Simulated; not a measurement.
# Hf2AlN3: what a guessed cell relaxes into, part 3 of 3

The task: take a trial cell of Hf2AlN3 to zero force and stress.

DFT PBE, scalar-relativistic, plane waves, PAW. The steps go on from the part before.

## (4) Relaxation on the finer mesh

The end of the coarse run is made exact in the group found at a tolerance of 0.06 Å and reduced to its primitive cell.

input.yaml reads:

```yaml
crystal:
  lattice:
    - [-1.5655494101, 1.5655494101, 6.673597673]
    - [1.5655494101, -1.5655494101, 6.673597673]
    - [1.5655494101, 1.5655494101, -6.673597673]
  atoms:
    - { symbol: Hf, position: [0.3324356854, 0.3324356854, 0.0] }
    - { symbol: Hf, position: [0.6675643146, 0.6675643146, 0.0] }
    - { symbol: Al, position: [0.0, 0.0, 0.0] }
    - { symbol: "N", position: [0.8486338403, 0.8486338403, 0.0] }
    - { symbol: "N", position: [0.1513661597, 0.1513661597, 0.0] }
    - { symbol: "N", position: [0.5, 0.5, 0.0] }
basis:
  ecutwfc: 420
kpoints:
  mp_grid: { grid: [16, 16, 16] }
hamiltonian:
  xc: pbe
scf:
  occupations: { method: gaussian, width: 0.1 }
output:
  forces: true
  stress: true
  eigenvalues: true
relax:
  adjacent_minimum: "off"
  f_tol: 0.01
  max_steps: 80
  cell: { stress_tol: 0.05 }
```

Command:

```sh
> dft run input.yaml --threads 1 --pin off --max-ram 2560MiB --backend cpu --events-out ev --progress --plain --runs-dir out
```

Standard output:

```text
Warning: RAYON_NUM_THREADS=1 ignored (pool sized by the plan → 1); use --threads N
basis.fft_grid_basis auto: the FFT boxes are laid along the combinations [[1, 0, 1], [0, 1, 1], [0, 0, 1]] of the cell's own vectors, 3.131, 3.131 and 7.031 Å long. The dense box has 24×24×48 points. Along the cell's own vectors, as sized, it would have 48×48×48, 4.00 times as many. Of the 16 symmetry operations that the crystal satisfies within crystal.symmetry.tolerance (time reversal apart; of a slab, those that keep its plane) the dense box along the cell's own vectors carries 16, and the one as laid loses 12 of those. basis.fft_grid_basis: typed keeps the cell's own vectors: state it where this run's energies or levels are differenced outside the engine with another run's, or held beside a run that keeps those vectors.
Engine: dft, x86_64-unknown-linux-gnu
Pseudopotentials: kind: paw
Pseudopotential: Hf, paw, valence charge 26, recommended cutoff 420 eV (normal), Hf.paw
Pseudopotential: Al, paw, valence charge 3, recommended cutoff 420 eV (normal), Al.paw
Pseudopotential: N, paw, valence charge 5, recommended cutoff 420 eV (normal), N.paw
Functional definition: PBE
  parameter kappa = 0.804
  parameter beta = 0.06672455060314922
  exchange = pbe_x(kappa = kappa, mu = beta*pi^2/3)
  correlation = pbe_c(beta = beta)
Crystal: 6 atoms, lattice volume = 65.426 Å³
Basis set: ecut = 420 eV, 1275 PW (Γ), FFT grids on a1+a3, a2+a3, a3, exchange–correlation on 48×48×96 points (8 copies of the dense FFT grid, shifted against one another)
Bands: 42, of which v1, the nominal top of the filled ones, is band 35 counted from 1 (34 counted from 0)
Symmetry: 16 space group operations
Space group: I4/mmm (ITA 139), of the structure as read, at distance tolerance 4.0e-5 Å
k-points: 349 of 4096
Non-local potential: Hf, projectors of the file, l = 0: 3, l = 1: 2, l = 2: 2, l = 3: 3
Non-local potential: Al, projectors of the file, l = 0: 2, l = 1: 2, l = 2: 1
Non-local potential: N, projectors of the file, l = 0: 2, l = 1: 2, l = 2: 1
PAW form: soft (Blöchl's): semilocal exchange-correlation on the pseudo side does not see the compensation charge
PAW one-centre angular grid: Hf, 590 points (default); XC on 64 Gauss nodes
PAW one-centre angular grid: Al, 110 points (default); XC on 64 Gauss nodes
PAW one-centre angular grid: N, 110 points (default); XC on 64 Gauss nodes
Initial density: superposition of atomic densities (neutral atoms: chi_scale 0, normalization atom), corrected by the library's trained network
Initial wavefunctions: pseudopotential atomic-orbital guess
Functional: x = pbe(κ = 0.804, μ = 0.2195149727645171), c = pbe(β = 0.06672455060314922)
SCF iter   1: F=—  HF=-33140.432350 eV  |F-HF|=—  |Δ(HF+E_count)|=         —  Δρ=5.38e-3  dr2=4.19e-2  ethr=1.77e-3  ⟨swp⟩=5.7  Hψ=49584  notcnv=0  defer=65
preconditioner: auto → Kerker (q_TF=auto, 2.759 Å⁻¹)  [metal: Δε(μ)=0.012 eV  Ē_g=17.120 eV  σ=0.100 eV  W_gap=0.07  n_scr=20 (ndim 8)  ℏωp=37.3 eV  f_vac=0.000  D(μ)=1.08/eV (n_scr^D=2)]
SCF iter   2: F=—  HF=-33140.427771 eV  |F-HF|=—  |Δ(HF+E_count)|=   4.58e-3  Δρ=2.88e-3  dr2=1.98e-2  ethr=5.98e-5  ⟨swp⟩=1.6  Hψ=18108  notcnv=0  defer=85
SCF iter   3: F=—  HF=-33140.425179 eV  |F-HF|=—  |Δ(HF+E_count)|=   2.59e-3  Δρ=1.32e-3  dr2=6.71e-3  ethr=2.83e-5  ⟨swp⟩=1.5  Hψ=14244  notcnv=0  defer=85
SCF iter   4: F=—  HF=-33140.423709 eV  |F-HF|=—  |Δ(HF+E_count)|=   1.47e-3  Δρ=6.18e-4  dr2=5.24e-4  ethr=9.59e-6  ⟨swp⟩=2.0  Hψ=17212  notcnv=0  defer=85
SCF iter   5: F=—  HF=-33140.423716 eV  |F-HF|=—  |Δ(HF+E_count)|=   6.46e-6  Δρ=3.46e-4  dr2=1.28e-4  ethr=7.49e-7  ⟨swp⟩=2.0  Hψ=25163  notcnv=0  defer=85
SCF iter   6: F=—  HF=-33140.423560 eV  |F-HF|=—  |Δ(HF+E_count)|=   1.56e-4  Δρ=1.42e-4  dr2=1.09e-5  ethr=1.82e-7  ⟨swp⟩=2.0  Hψ=26192  notcnv=0  defer=85
SCF iter   7: F=—  HF=-33140.423615 eV  |F-HF|=—  |Δ(HF+E_count)|=   5.50e-5  Δρ=3.99e-5  dr2=1.55e-6  ethr=1.56e-8  ⟨swp⟩=2.0  Hψ=23335  notcnv=0  defer=186
SCF iter   8: F=—  HF=-33140.423615 eV  |F-HF|=—  |Δ(HF+E_count)|=   6.30e-7  Δρ=2.11e-5  dr2=2.37e-7  ethr=2.22e-9  ⟨swp⟩=2.0  Hψ=26191  notcnv=0  defer=202
SCF iter   9: F=-33140.423614 eV  HF=-33140.423614 eV  |F-HF|=1.45e-8  |Δ(HF+E_count)|=   8.29e-8  Δρ=5.04e-6  dr2=1.85e-8  ethr=1.43e-10  ⟨swp⟩=9.5  Hψ=62228  notcnv=0
SCF 1 converged in 9 iterations: F = -33140.423614 eV  dr2 = 1.85e-8
relax step   1: F+E_penalty+E_count = -33140.42361446 eV  Δ(F+E_penalty+E_count) = +0.000e0 eV  max|allowed force component| = 3.953e-2 eV/Å  Δτ_max = 0.0000 Å  P = -0.026 GPa  Ω = 65.426 Å³  (9 SCF iters, dr2 threshold 1.00e-7 eV, accepted)
Crystal: 6 atoms, lattice volume = 65.442 Å³
Initial density: handed on by an earlier stage of this run
Initial wavefunctions: those handed on with the density
iter 1 solved again at ethr=5.72e-7 eV; its pass at ethr=3.10e-3 eV (dr2=4.01e-4 eV) is discarded
SCF iter   1: F=—  HF=-33140.423665 eV  |F-HF|=—  |Δ(HF+E_count)|=         —  Δρ=4.83e-4  dr2=3.72e-4  ethr=5.72e-7  ⟨swp⟩=1.6  Hψ=54016  notcnv=0
preconditioner: auto → Kerker (q_TF=auto, 2.759 Å⁻¹)  [metal: Δε(μ)=0.030 eV  Ē_g=17.122 eV  σ=0.100 eV  W_gap=0.17  n_scr=20 (ndim 8)  ℏωp=37.3 eV  f_vac=0.001  D(μ)=1.08/eV (n_scr^D=2)]
SCF iter   2: F=—  HF=-33140.423621 eV  |F-HF|=—  |Δ(HF+E_count)|=   4.38e-5  Δρ=2.78e-4  dr2=1.73e-4  ethr=5.32e-7  ⟨swp⟩=1.0  Hψ=14662  notcnv=0
SCF iter   3: F=—  HF=-33140.423582 eV  |F-HF|=—  |Δ(HF+E_count)|=   3.91e-5  Δρ=8.40e-5  dr2=2.02e-5  ethr=2.47e-7  ⟨swp⟩=2.0  Hψ=19647  notcnv=0
SCF iter   4: F=—  HF=-33140.423641 eV  |F-HF|=—  |Δ(HF+E_count)|=   5.91e-5  Δρ=4.65e-5  dr2=2.58e-6  ethr=2.89e-8  ⟨swp⟩=2.1  Hψ=23316  notcnv=0
SCF iter   5: F=—  HF=-33140.423641 eV  |F-HF|=—  |Δ(HF+E_count)|=   5.41e-7  Δρ=2.55e-5  dr2=8.92e-7  ethr=3.69e-9  ⟨swp⟩=2.2  Hψ=25334  notcnv=0
SCF iter   6: F=—  HF=-33140.423640 eV  |F-HF|=—  |Δ(HF+E_count)|=   3.86e-7  Δρ=1.15e-5  dr2=2.10e-7  ethr=1.27e-9  ⟨swp⟩=2.1  Hψ=24311  notcnv=0
SCF iter   7: F=-33140.423640 eV  HF=-33140.423640 eV  |F-HF|=9.70e-9  |Δ(HF+E_count)|=   4.38e-8  Δρ=5.32e-6  dr2=1.77e-8  ethr=1.46e-10  ⟨swp⟩=4.4  Hψ=53479  notcnv=0
SCF 2 converged in 7 iterations: F = -33140.423640 eV  dr2 = 1.77e-8
relax step   2: F+E_penalty+E_count = -33140.42364012 eV  Δ(F+E_penalty+E_count) = -2.566e-5 eV  max|allowed force component| = 1.743e-2 eV/Å  Δτ_max = 0.0026 Å  P = -0.056 GPa  Ω = 65.442 Å³  energy of the carried Pulay correction = -4.798e-5 eV  (7 SCF iters, dr2 threshold 1.03e-7 eV, accepted)
Crystal: 6 atoms, lattice volume = 65.408 Å³
iter 1 solved again at ethr=3.99e-8 eV; its pass at ethr=3.10e-3 eV (dr2=2.79e-5 eV) is discarded
SCF iter   1: F=—  HF=-33140.423730 eV  |F-HF|=—  |Δ(HF+E_count)|=         —  Δρ=1.87e-4  dr2=2.68e-5  ethr=3.99e-8  ⟨swp⟩=2.0  Hψ=65236  notcnv=0
preconditioner: auto → Kerker (q_TF=auto, 2.759 Å⁻¹)  [metal: Δε(μ)=0.031 eV  Ē_g=17.123 eV  σ=0.100 eV  W_gap=0.17  n_scr=20 (ndim 8)  ℏωp=37.3 eV  f_vac=0.001  D(μ)=1.10/eV (n_scr^D=2)]
SCF iter   2: F=—  HF=-33140.423790 eV  |F-HF|=—  |Δ(HF+E_count)|=   6.02e-5  Δρ=1.05e-4  dr2=1.22e-5  ethr=3.83e-8  ⟨swp⟩=1.9  Hψ=18496  notcnv=0
SCF iter   3: F=—  HF=-33140.423788 eV  |F-HF|=—  |Δ(HF+E_count)|=   2.68e-6  Δρ=3.27e-5  dr2=1.99e-6  ethr=1.74e-8  ⟨swp⟩=3.0  Hψ=26358  notcnv=0
SCF iter   4: F=—  HF=-33140.423787 eV  |F-HF|=—  |Δ(HF+E_count)|=   3.82e-7  Δρ=1.77e-5  dr2=6.02e-7  ethr=2.84e-9  ⟨swp⟩=2.0  Hψ=23115  notcnv=0
SCF iter   5: F=—  HF=-33140.423787 eV  |F-HF|=—  |Δ(HF+E_count)|=   1.90e-7  Δρ=9.71e-6  dr2=1.68e-7  ethr=8.60e-10  ⟨swp⟩=2.0  Hψ=22882  notcnv=0
SCF iter   6: F=-33140.423787 eV  HF=-33140.423787 eV  |F-HF|=1.70e-8  |Δ(HF+E_count)|=   3.60e-8  Δρ=3.90e-6  dr2=2.28e-8  ethr=1.61e-10  ⟨swp⟩=4.0  Hψ=49729  notcnv=0
SCF 3 converged in 6 iterations: F = -33140.423787 eV  dr2 = 2.28e-8
relax step   3: F+E_penalty+E_count = -33140.42378695 eV  Δ(F+E_penalty+E_count) = -1.468e-4 eV  max|allowed force component| = 4.750e-3 eV/Å  Δτ_max = 0.0013 Å  P = +0.063 GPa  Ω = 65.408 Å³  energy of the carried Pulay correction = +5.678e-5 eV  (6 SCF iters, dr2 threshold 1.13e-7 eV, accepted)
Crystal: 6 atoms, lattice volume = 65.423 Å³
iter 1 solved again at ethr=2.13e-9 eV; its pass at ethr=3.10e-3 eV (dr2=1.49e-6 eV) is discarded
SCF iter   1: F=—  HF=-33140.423680 eV  |F-HF|=—  |Δ(HF+E_count)|=         —  Δρ=4.67e-5  dr2=1.48e-6  ethr=2.13e-9  ⟨swp⟩=2.0  Hψ=65767  notcnv=0
preconditioner: auto → Kerker (q_TF=auto, 2.759 Å⁻¹)  [metal: Δε(μ)=0.030 eV  Ē_g=17.123 eV  σ=0.100 eV  W_gap=0.17  n_scr=20 (ndim 8)  ℏωp=37.3 eV  f_vac=0.001  D(μ)=1.09/eV (n_scr^D=2)]
SCF iter   2: F=—  HF=-33140.423745 eV  |F-HF|=—  |Δ(HF+E_count)|=   6.49e-5  Δρ=1.93e-5  dr2=2.66e-7  ethr=2.12e-9  ⟨swp⟩=2.0  Hψ=25627  notcnv=0
SCF iter   3: F=—  HF=-33140.423745 eV  |F-HF|=—  |Δ(HF+E_count)|=   3.78e-8  Δρ=9.47e-6  dr2=1.03e-7  ethr=3.80e-10  ⟨swp⟩=1.0  Hψ=14658  notcnv=0
SCF iter   4: F=—  HF=-33140.423745 eV  |F-HF|=—  |Δ(HF+E_count)|=   1.83e-8  Δρ=3.07e-6  dr2=1.91e-8  ethr=1.47e-10  ⟨swp⟩=2.0  Hψ=22600  notcnv=0
SCF iter   5: F=-33140.423745 eV  HF=-33140.423745 eV  |F-HF|=9.39e-9  |Δ(HF+E_count)|=   4.81e-9  Δρ=1.97e-6  dr2=9.30e-9  ethr=2.10e-11  ⟨swp⟩=4.4  Hψ=51790  notcnv=0
SCF 4 converged in 5 iterations: F = -33140.423745 eV  dr2 = 9.30e-9
relax step   4: F+E_penalty+E_count = -33140.42374482 eV  Δ(F+E_penalty+E_count) = +4.213e-5 eV  max|allowed force component| = 8.839e-4 eV/Å  Δτ_max = 0.0003 Å  P = +0.002 GPa  Ω = 65.423 Å³  energy of the carried Pulay correction = +9.266e-6 eV  (5 SCF iters, dr2 threshold 1.47e-8 eV, accepted)
Initial wavefunctions: pseudopotential atomic-orbital guess (no wavefunctions were taken with the density)
iter 1 solved again at ethr=2.20e-8 eV; its pass at ethr=3.10e-3 eV (dr2=1.54e-5 eV) is discarded
SCF iter   1: F=—  HF=-33140.423678 eV  |F-HF|=—  |Δ(HF+E_count)|=         —  Δρ=8.83e-6  dr2=7.20e-8  ethr=2.20e-8  ⟨swp⟩=3.3  Hψ=89700  notcnv=0
SCF iter   2: F=—  HF=-33140.423744 eV  |F-HF|=—  |Δ(HF+E_count)|=   6.66e-5  Δρ=4.02e-6  dr2=6.16e-9  ethr=1.03e-10  ⟨swp⟩=3.0  Hψ=30064  notcnv=0
SCF iter   3: F=—  HF=-33140.423744 eV  |F-HF|=—  |Δ(HF+E_count)|=   2.06e-9  Δρ=2.48e-6  dr2=3.10e-9  ethr=8.80e-12  ⟨swp⟩=1.6  Hψ=15043  notcnv=0
SCF iter   4: F=—  HF=-33140.423744 eV  |F-HF|=—  |Δ(HF+E_count)|=   1.29e-9  Δρ=5.56e-7  dr2=6.68e-10  ethr=4.43e-12  ⟨swp⟩=2.1  Hψ=16833  notcnv=0
SCF iter   5: F=—  HF=-33140.423744 eV  |F-HF|=—  |Δ(HF+E_count)|=  1.89e-10  Δρ=5.66e-7  dr2=2.23e-10  ethr=1.00e-12  ⟨swp⟩=2.0  Hψ=22901  notcnv=0
SCF iter   6: F=—  HF=-33140.423744 eV  |F-HF|=—  |Δ(HF+E_count)|=  1.46e-11  Δρ=4.72e-7  dr2=1.56e-10  ethr=1.00e-12  ⟨swp⟩=2.5  Hψ=19707  notcnv=0
SCF iter   7: F=-33140.423744 eV  HF=-33140.423744 eV  |F-HF|=1.46e-11  |Δ(HF+E_count)|=  2.18e-11  Δρ=2.78e-7  dr2=5.51e-11  ethr=1.00e-12  ⟨swp⟩=3.1  Hψ=54275  notcnv=0
SCF 5 converged in 7 iterations: F = -33140.423744 eV  dr2 = 5.51e-11
relax step   5: F+E_penalty+E_count = -33140.42374431 eV  Δ(F+E_penalty+E_count) = +5.110e-7 eV  max|allowed force component| = 8.986e-4 eV/Å  Δτ_max = 0.0000 Å  P = +0.002 GPa  Ω = 65.423 Å³  stress off target by 4.27e-2 GPa  SCF on the basis re-selected at this cell (its energy is not comparable with the rows above)  (7 SCF iters)
basis re-selected at this cell: Δ(F+E_penalty+E_count) = +5.110e-7 eV, ΔP = -0.000 GPa vs the last step (what re-selecting the basis moved, of the pressure what is left beyond the Pulay correction that the steps carried, after the strain that the cell walked since its last selection, with what the two solves' SCF thresholds leave and, on support functions, any second-order correction that the steps lacked; it is no measure of the basis error at this ecutwfc). This SCF's stress stands 4.27e-2 GPa from its target on what of the cell is left free (relax.cell.stress_tol is 5.00e-2 GPa) and its largest allowed force component is 8.99e-4 eV/Å (relax.f_tol is 1.00e-2 eV/Å): within both
SCF converged after 7 iterations
Free energy (F): -33140.423744 eV
Harris-Foulkes:  -33140.423744 eV  (|F-HF|=1.46e-11)
Internal energy: -33140.418281 eV  (E = F + TS)
E sigma→0 (E₀):  -33140.421013 eV
Entropy (-TS):   -0.005463 eV (-0.911 meV/atom)
Fermi energy:    19.823890 eV
--- Per-component energies (eV) ---
  E_band       = 235.995513
  E_kinetic    = 1272.148938
  E_local      = -12613.186357  (includes V_loc(G=0)·N_el)
  E_nonlocal   = -2342.923180
  E_hartree    = 5966.459446
  E_xc         = -825.229697
  E_vxc        = -797.927616  (∫ρ·V_xc dr)
  E_paw        = -14704.254585  (= ΣΔE_a)
  E_vpaw       = 2784.963933  (= ΣTr[D̂ρ^β])
  E_aug_tail   = 0.000288  (compensation charges beyond the density's cutoff)
  E_ewald      = -9893.433133
  E_smearing   = -0.005463  (= −TS)
  E_closure    = 0.000000  (closes the sum)
  Σ components = -33140.423744   (vs F -33140.423744, Δ=0.00e0)
--- Forces (eV/Å), atoms counted from 1 ---
  atom   1  Hf     0.00000000     0.00000000     0.00040210
  atom   2  Hf     0.00000000     0.00000000    -0.00040210
  atom   3  Al     0.00000000    -0.00000000    -0.00000000
  atom   4  N      0.00000000    -0.00000000    -0.00089860
  atom   5  N      0.00000000    -0.00000000     0.00089860
  atom   6  N      0.00000000     0.00000000     0.00000000
  max |Σ_I F_I| component: 2.78e-17 eV/Å
--- Stress (GPa, compression-positive) ---
        0.024417       0.000000       0.000000
        0.000000       0.024417      -0.000000
        0.000000      -0.000000      -0.042715
  P = ⅓ Tr σ = 0.0020 GPa (0.020 kbar)
--- Band table (eV; the first three rows and the last of 349) ---
  k-point 0: bands = ["-42.4653", "-42.4120", "-11.5510", "-11.0961", "-11.0961", "-11.0812", "-10.9132", "-10.9132", "2.3441", "3.4968", "4.6153", "7.6124", "7.6165", "7.6165", "7.6366", "7.6508", "7.6508", "7.6729", "7.6843", "7.6849", "7.6849", "7.6989", "7.7149", "7.7149", "7.7152", "12.6736", "13.3532", "15.6824", "15.6824", "16.9130", "16.9130", "16.9159", "17.4712", "17.6530", "17.6530", "18.5376", "20.8497", "20.8497", "20.9753", "22.8792", "23.4037", "24.0164"]
  k-point 1: bands = ["-42.4623", "-42.4110", "-11.5437", "-11.1702", "-11.1171", "-11.0265", "-10.9432", "-10.9298", "2.4567", "3.5935", "4.6700", "7.6136", "7.6194", "7.6216", "7.6379", "7.6542", "7.6568", "7.6718", "7.6838", "7.6842", "7.6852", "7.7025", "7.7131", "7.7133", "7.7144", "12.7019", "13.1254", "15.4126", "15.7242", "16.1840", "16.3296", "17.0432", "17.4195", "17.4468", "17.8417", "19.0694", "20.6714", "21.0937", "21.2219", "23.1975", "23.8017", "24.3888"]
  k-point 2: bands = ["-42.4536", "-42.4081", "-11.5255", "-11.2571", "-11.1767", "-11.0216", "-10.9917", "-10.9769", "2.7636", "3.8447", "4.8121", "7.6193", "7.6270", "7.6371", "7.6424", "7.6627", "7.6662", "7.6678", "7.6804", "7.6876", "7.6892", "7.7079", "7.7079", "7.7116", "7.7151", "12.6680", "12.7787", "14.8471", "15.2314", "15.2412", "15.6685", "16.4306", "17.1260", "17.1684", "18.8280", "20.1703", "20.3307", "21.6275", "21.8008", "23.4666", "24.4900", "24.7866"]
  k-point 348: bands = ["-42.4653", "-42.4121", "-11.5291", "-11.1066", "-11.0969", "-11.0969", "-10.9124", "-10.9124", "2.8786", "3.0094", "4.4237", "7.6163", "7.6171", "7.6171", "7.6361", "7.6507", "7.6507", "7.6570", "7.6731", "7.6818", "7.6818", "7.6850", "7.7150", "7.7178", "7.7178", "13.3690", "14.3622", "15.1142", "15.8174", "15.8174", "16.7823", "16.7823", "16.8388", "17.3795", "17.3795", "18.7116", "21.7358", "21.7358", "21.9433", "22.9021", "23.1202", "23.9818"]
--- Relaxed structure (4 steps of the walk, 4 accepted, 1 SCFs on fresh bases) ---
  F+E_penalty+E_count = -33140.42374431 eV   max|allowed force component| = 8.986e-4 eV/Å   (the final SCF, on the basis selected at the relaxed cell)
  cell:  # Å, volume = 65.4235 Å³
    - [-1.5659237499351386, 1.5659237499351386, 6.670102315261465]
    - [1.5659237499351386, -1.5659237499351386, 6.670102315261465]
    - [1.5659237499351386, 1.5659237499351386, -6.670102315261465]
  atoms:
    - { symbol: Hf, position: [0.3325891331064488, 0.3325891331064488, 8.528378586067591e-36] }
    - { symbol: Hf, position: [0.6674108668935511, 0.6674108668935511, 1.2848769435090314e-35] }
    - { symbol: Al, position: [1.3538451891698037e-21, 1.3538451891698107e-21, 4.024561396631363e-36] }
    - { symbol: N, position: [0.8487295250637619, 0.8487295250637619, 1.8066145571184427e-35] }
    - { symbol: N, position: [0.15127047493623802, 0.15127047493623802, -5.333547050176756e-37] }
    - { symbol: N, position: [0.49999999999999994, 0.49999999999999994, 2.071994346188399e-35] }
```

Run time: 4.3 min. Hardware: 1 thread of Intel Xeon Platinum 8259CL at 2.50GHz (Skylake/Cascade Lake), shared host; peak memory 0.93 GiB.

Step by step:

```csv
step,energy from step 1 (eV/cell),largest force component (eV/Å),pressure (GPa),volume (Å³)
1,0.0000,0.0395,-0.03,65.43
2,0.0000,0.0174,-0.06,65.44
3,-0.0002,0.0047,0.06,65.41
4,-0.0001,0.0009,0.00,65.42
5,-0.0001,0.0009,0.00,65.42
```

Step 1 is the start. Step 5 repeats the geometry before it on a plane-wave basis chosen anew for that cell, so its energy need not be comparable with the rows above.

Lengths and angles in the start's conventional setting:

|  | before | after | change |
| --- | --- | --- | --- |
| a (Å) | 3.131 | 3.132 | 0.0 % |
| b (Å) | 3.131 | 3.132 | 0.0 % |
| c (Å) | 13.347 | 13.340 | -0.1 % |
| volume (Å³/atom) | 10.90 | 10.90 | 0.0 % |
| shortest distance (Å) | 2.020 | 2.018 | -0.1 % |
| space group (0.01 Å) | I4/mmm | I4/mmm | same |

The run keeps the 16 symmetry operations of the start, so it could not have lowered the symmetry.

## (5) Changed: structure, occupations.method cold, occupations.width 0.15, spin_polarized true

input.yaml reads:

```yaml
crystal:
  lattice:
    - [-1.5659237499, 1.5659237499, 6.6701023153]
    - [1.5659237499, -1.5659237499, 6.6701023153]
    - [1.5659237499, 1.5659237499, -6.6701023153]
  atoms:
    - { symbol: Hf, position: [0.3325891331, 0.3325891331, 0.0] }
    - { symbol: Hf, position: [0.6674108669, 0.6674108669, 0.0] }
    - { symbol: Al, position: [0.0, 0.0, 0.0] }
    - { symbol: "N", position: [0.8487295251, 0.8487295251, 0.0] }
    - { symbol: "N", position: [0.1512704749, 0.1512704749, 0.0] }
    - { symbol: "N", position: [0.5, 0.5, 0.0] }
basis:
  ecutwfc: 420
kpoints:
  mp_grid: { grid: [16, 16, 16] }
hamiltonian:
  xc: pbe
scf:
  occupations: { method: cold, width: 0.15 }
output:
  forces: true
  eigenvalues: true
  stress: true
magnetization:
  spin_polarized: true
```

Command:

```sh
> dft run input.yaml --threads 1 --pin off --max-ram 2560MiB --backend cpu --events-out ev --progress --plain --runs-dir out
```

Standard output, shortened:

```text
Warning: RAYON_NUM_THREADS=1 ignored (pool sized by the plan → 1); use --threads N
[...]
band count auto-derived: 43 (N_el = 70.0; filled up to band 35; 42 by the electrons, moments and atoms)
[...]
Pseudopotentials: kind: paw
Pseudopotential: Hf, paw, valence charge 26, recommended cutoff 420 eV (normal), Hf.paw
Pseudopotential: Al, paw, valence charge 3, recommended cutoff 420 eV (normal), Al.paw
[...]
  atom   3  Al    -0.00000000     0.00000000     0.00000000
  atom   4  N      0.00000000    -0.00000000    -0.00334563
  atom   5  N      0.00000000    -0.00000000     0.00334563
  atom   6  N      0.00000000     0.00000000    -0.00000000
[...]
--- Stress (GPa, compression-positive) ---
        0.022136      -0.000000       0.000000
       -0.000000       0.022136      -0.000000
        0.000000       0.000000      -0.070918
  P = ⅓ Tr σ = -0.0089 GPa (-0.089 kbar)
--- Band table (eV; the first three rows and the last of 698) ---
[...]
```

Run time: 1.9 min. Hardware: 1 thread of Intel Xeon Platinum 8259CL at 2.50GHz (Skylake/Cascade Lake), shared host; peak memory 1.4 GiB.

```tsv
run	ending	energy change	pressure (GPa)	gap (eV)	force (eV/Å)	cycles	time
step 4	converged	0	0.0	0.00	0.00	-	4.3 min
variant	converged	+0.1 meV/atom (σ→0)	0.0	0.00	0.00	15	1.9 min
```


## (6) Summary of results

The summary covers parts 1 to 3. Changes of volume or cell count from the first structure of part 1.

| quantity | value |
| --- | --- |
| symmetry at the end (tolerance 0.05 Å) | space group I4/mmm (No. 139) |
| conventional cell | a = 3.132 Å, b = 3.132 Å, c = 13.340 Å, α = 90.00°, β = 90.00°, γ = 90.00° |
| volume | 10.90 Å³/atom |
| energy over the elements (uncorrected; H, N, O, F and Cl as molecules) | -1.36 eV/atom |
| gap on the mesh | none (metal) |

In words: The space group I4/mmm (No. 139) is kept, and the volume per atom shrinks by 23.7 % from the first guess. A negative formation energy is needed for stability but isn't enough; other structures and compounds were not set against it here. No finished test with a distortion of lower symmetry is shown, so the end may be a saddle point. Spin-orbit coupling is left out for Hf.
